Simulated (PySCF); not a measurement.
# SnSe: changing the method, part 2 of 2

PySCF 2.14.0; each run moves one setting of the base script, with the edits that it forces. Earlier steps stand in the parts before.

## (5) B3lyp (RKS)

Run 3 changes functional: none (Hartree–Fock) → b3lyp; SCF type: RHF → RKS; step after the SCF: none → analyze.

input.py reads:

```python
from pyscf import gto, dft

mol = gto.M(
    atom='Sn 0 0 0; Se 0 0 2.342',
    basis='sto-3g',
    charge=0,
    spin=0,
    symmetry=True,
    verbose=4,
)
mf = dft.RKS(mol, xc='b3lyp')
mf.kernel()
mf.analyze()
print('orbital energies (hartree):', mf.mo_energy[..., max(0, mol.nelec[1]-3):mol.nelec[0]+3].round(4))
```

The run is started by

```sh
$ OMP_NUM_THREADS=1 python input.py
```

The program printed:

```text
[... 46 set-up lines left out, the same as in an earlier log ...]
XC functionals = b3lyp
    P. J. Stephens, F. J. Devlin, C. F. Chabalowski, and M. J. Frisch.,  J. Phys. Chem. 98, 11623 (1994)
[... 14 set-up lines left out, the same as in an earlier log ...]
init E= -8320.67251498428
HOMO (A1) = -0.667994427770521  LUMO (E1y) = -0.507282719076736  gap/eV = 4.37319
cycle= 1 E= -8340.06418884563  delta_E= -19.4  |g|= 0.458  |ddm|= 2.13
HOMO (A1) = -0.0812564056714596  LUMO (E1y) = 0.0860032879670407  gap/eV = 4.55137
cycle= 2 E= -8338.51352473452  delta_E= 1.55  |g|= 1.53  |ddm|= 4.05
HOMO (A1) = -0.13244218487669  LUMO (E1y) = 0.0360540727344359  gap/eV = 4.58502
cycle= 3 E= -8340.19500967894  delta_E= -1.68  |g|= 0.0828  |ddm|= 3.42
HOMO (A1) = -0.136555996422007  LUMO (E1y) = 0.0323517676605547  gap/eV = 4.59621
cycle= 4 E= -8340.19834902312  delta_E= -0.00334  |g|= 0.0337  |ddm|= 0.109
HOMO (A1) = -0.137318400018427  LUMO (E1y) = 0.0320278201387133  gap/eV = 4.60815
cycle= 5 E= -8340.19898524369  delta_E= -0.000636  |g|= 0.00479  |ddm|= 0.0629
HOMO (A1) = -0.137229038489176  LUMO (E1y) = 0.0318673870659993  gap/eV = 4.60135
cycle= 6 E= -8340.1989972534  delta_E= -1.2e-05  |g|= 0.00115  |ddm|= 0.0077
HOMO (A1) = -0.13724100533868  LUMO (E1y) = 0.0318673922253943  gap/eV = 4.60167
cycle= 7 E= -8340.19899798625  delta_E= -7.33e-07  |g|= 6.12e-05  |ddm|= 0.00232
HOMO (A1) = -0.137240674407232  LUMO (E1y) = 0.0318663291460877  gap/eV = 4.60164
cycle= 8 E= -8340.19899798824  delta_E= -1.99e-09  |g|= 7.68e-06  |ddm|= 0.000109
HOMO (A1) = -0.137240700072418  LUMO (E1y) = 0.03186621846174  gap/eV = 4.60163
cycle= 9 E= -8340.19899798828  delta_E= -4e-11  |g|= 6.47e-07  |ddm|= 1.45e-05
HOMO (A1) = -0.137240703872205  LUMO (E1y) = 0.0318661632247674  gap/eV = 4.60163
Extra cycle  E= -8340.19899798828  delta_E= -7.28e-12  |g|= 2.03e-06  |ddm|= 5.56e-06
converged SCF energy = -8340.19899798828
**** SCF Summaries ****
Total Energy =                       -8340.198997988283736
Nuclear Repulsion Energy =             384.116677439795012
One-electron Energy =               -12344.101844877113763
Two-electron Energy =                 3619.786169449035242
Two-electron Coulomb Energy =         3869.210763923798368
DFT Exchange-Correlation Energy =     -249.424594474763325
HOMO-LUMO gap [eV] =                     4.601632239208538
Wave-function symmetry id = 0
occupancy for each irrep:     A1  E1x  E1y  E2x  E2y
                              18    9    9    3    3
**** MO energy ****
MO #1 (A1 #1), energy= -1019.29958842031 occ= 2
MO #2 (A1 #2), energy= -448.537752491923 occ= 2
MO #3 (A1 #3), energy= -149.085223299932 occ= 2
MO #4 (E1x #1), energy= -141.765931537531 occ= 2
MO #5 (E1y #1), energy= -141.765931537531 occ= 2
MO #6 (A1 #4), energy= -141.765522260083 occ= 2
MO #7 (A1 #5), energy= -55.9515366233229 occ= 2
MO #8 (A1 #6), energy= -51.2817142537596 occ= 2
MO #9 (E1x #2), energy= -51.2805386140661 occ= 2
MO #10 (E1y #2), energy= -51.2805386140661 occ= 2
MO #11 (A1 #7), energy= -27.5160204499848 occ= 2
MO #12 (E1x #3), energy= -24.841061889099 occ= 2
MO #13 (E1y #3), energy= -24.841061889099 occ= 2
MO #14 (A1 #8), energy= -24.8391911314214 occ= 2
MO #15 (E2x #1), energy= -16.93407876219 occ= 2
MO #16 (E2y #1), energy= -16.93407876219 occ= 2
MO #17 (E1x #4), energy= -16.9323573914038 occ= 2
MO #18 (E1y #4), energy= -16.9323573914038 occ= 2
MO #19 (A1 #9), energy= -16.9319287692474 occ= 2
MO #20 (A1 #10), energy= -7.00551286932026 occ= 2
MO #21 (A1 #11), energy= -5.0496233317723 occ= 2
MO #22 (E1x #5), energy= -5.0427718547796 occ= 2
MO #23 (E1y #5), energy= -5.0427718547796 occ= 2
MO #24 (A1 #12), energy= -4.01950042889935 occ= 2
MO #25 (E1x #6), energy= -2.91100347459512 occ= 2
MO #26 (E1y #6), energy= -2.91100347459512 occ= 2
MO #27 (A1 #13), energy= -2.90448491235667 occ= 2
MO #28 (A1 #14), energy= -1.00244305071253 occ= 2
MO #29 (E1x #7), energy= -0.998863850126363 occ= 2
MO #30 (E1y #7), energy= -0.998863850126363 occ= 2
MO #31 (E2x #2), energy= -0.995012401412948 occ= 2
MO #32 (E2y #2), energy= -0.995012401412948 occ= 2
MO #33 (A1 #15), energy= -0.561326024494155 occ= 2
MO #34 (E2x #3), energy= -0.501419555751859 occ= 2
MO #35 (E2y #3), energy= -0.501419555751859 occ= 2
MO #36 (E1x #8), energy= -0.497248159972351 occ= 2
MO #37 (E1y #8), energy= -0.497248159972351 occ= 2
MO #38 (A1 #16), energy= -0.47209758965545 occ= 2
MO #39 (A1 #17), energy= -0.27067107340234 occ= 2
MO #40 (E1x #9), energy= -0.141244568149944 occ= 2
MO #41 (E1y #9), energy= -0.141244568149944 occ= 2
MO #42 (A1 #18), energy= -0.137240703872205 occ= 2
MO #43 (E1x #10), energy= 0.0318661632247674 occ= 0
MO #44 (E1y #10), energy= 0.0318661632247674 occ= 0
MO #45 (A1 #19), energy= 0.241580119849624 occ= 0
 ** Mulliken pop on meta-lowdin orthogonal AOs  **
 ** Mulliken pop  **
pop of  0 Sn 1s           2.00000
pop of  0 Sn 2s           2.00000
pop of  0 Sn 3s           1.99996
pop of  0 Sn 4s           1.99999
pop of  0 Sn 5s           1.87988
pop of  0 Sn 2px          2.00000
pop of  0 Sn 2py          2.00000
pop of  0 Sn 2pz          2.00000
pop of  0 Sn 3px          1.99997
pop of  0 Sn 3py          1.99997
pop of  0 Sn 3pz          1.99994
pop of  0 Sn 4px          1.99812
pop of  0 Sn 4py          1.99812
pop of  0 Sn 4pz          1.99907
pop of  0 Sn 5px          0.49598
pop of  0 Sn 5py          0.49598
pop of  0 Sn 5pz          0.92623
pop of  0 Sn 3dxy         2.00000
pop of  0 Sn 3dyz         2.00000
pop of  0 Sn 3dz^2        1.99997
pop of  0 Sn 3dxz         2.00000
pop of  0 Sn 3dx2-y2      2.00000
pop of  0 Sn 4dxy         2.00000
pop of  0 Sn 4dyz         1.99902
pop of  0 Sn 4dz^2        1.97607
pop of  0 Sn 4dxz         1.99902
pop of  0 Sn 4dx2-y2      2.00000
pop of  1 Se 1s           2.00000
pop of  1 Se 2s           1.99998
pop of  1 Se 3s           1.99990
pop of  1 Se 4s           1.90212
pop of  1 Se 2px          2.00000
pop of  1 Se 2py          2.00000
pop of  1 Se 2pz          2.00000
pop of  1 Se 3px          1.99947
pop of  1 Se 3py          1.99947
pop of  1 Se 3pz          1.99869
pop of  1 Se 4px          1.50781
pop of  1 Se 4py          1.50781
pop of  1 Se 4pz          1.32158
pop of  1 Se 3dxy         2.00000
pop of  1 Se 3dyz         1.99965
pop of  1 Se 3dz^2        1.99663
pop of  1 Se 3dxz         1.99965
pop of  1 Se 3dx2-y2      2.00000
 ** Mulliken atomic charges  **
charge of    0Sn =      0.23274
charge of    1Se =     -0.23274
Dipole moment(X, Y, Z, Debye):  0.00000,  0.00000, -2.33770
orbital energies (hartree): [-0.1412 -0.1412 -0.1372  0.0319  0.0319  0.2416]
```

It took 2.4 s on 1 thread of Arm Neoverse V2, shared host; peak memory 0.21 GiB.

Outcome: E(SCF) = -8340.198998 Eh, 9 cycles, μ = 2.34 D.

## (6) Side by side

This closing draws on all 2 parts.

| run | E(SCF) (hartree) | from base (eV) | cycles | gap (eV) | SCF dipole (D) |
| --- | --- | --- | --- | --- | --- |
| base | -8336.868701 | 0 | 8 | 10.03 | 3.65 |
| r2scan (RKS) | -8340.487745 | not comparable | 9 | 3.51 | 2.27 |
| mn15l (RKS) | -8334.510149 | not comparable | 9 | 3.75 | 2.54 |
| b3lyp (RKS) | -8340.198998 | not comparable | 9 | 4.60 | 2.34 |

Wall time on 1 thread of Arm Neoverse V2, shared host, start-up included: base 0.85 s; r2scan (RKS) 3.3 s; mn15l (RKS) 3.2 s; b3lyp (RKS) 2.4 s.

The gap between the frontier levels is 3.5 eV with r2scan (0 % exact exchange) and 4.6 eV with b3lyp (20 %): exact exchange opens it. A lower total energy from another functional means nothing by itself. The dearest run is “r2scan (RKS)”, at 3.3 s against 0.85 s.
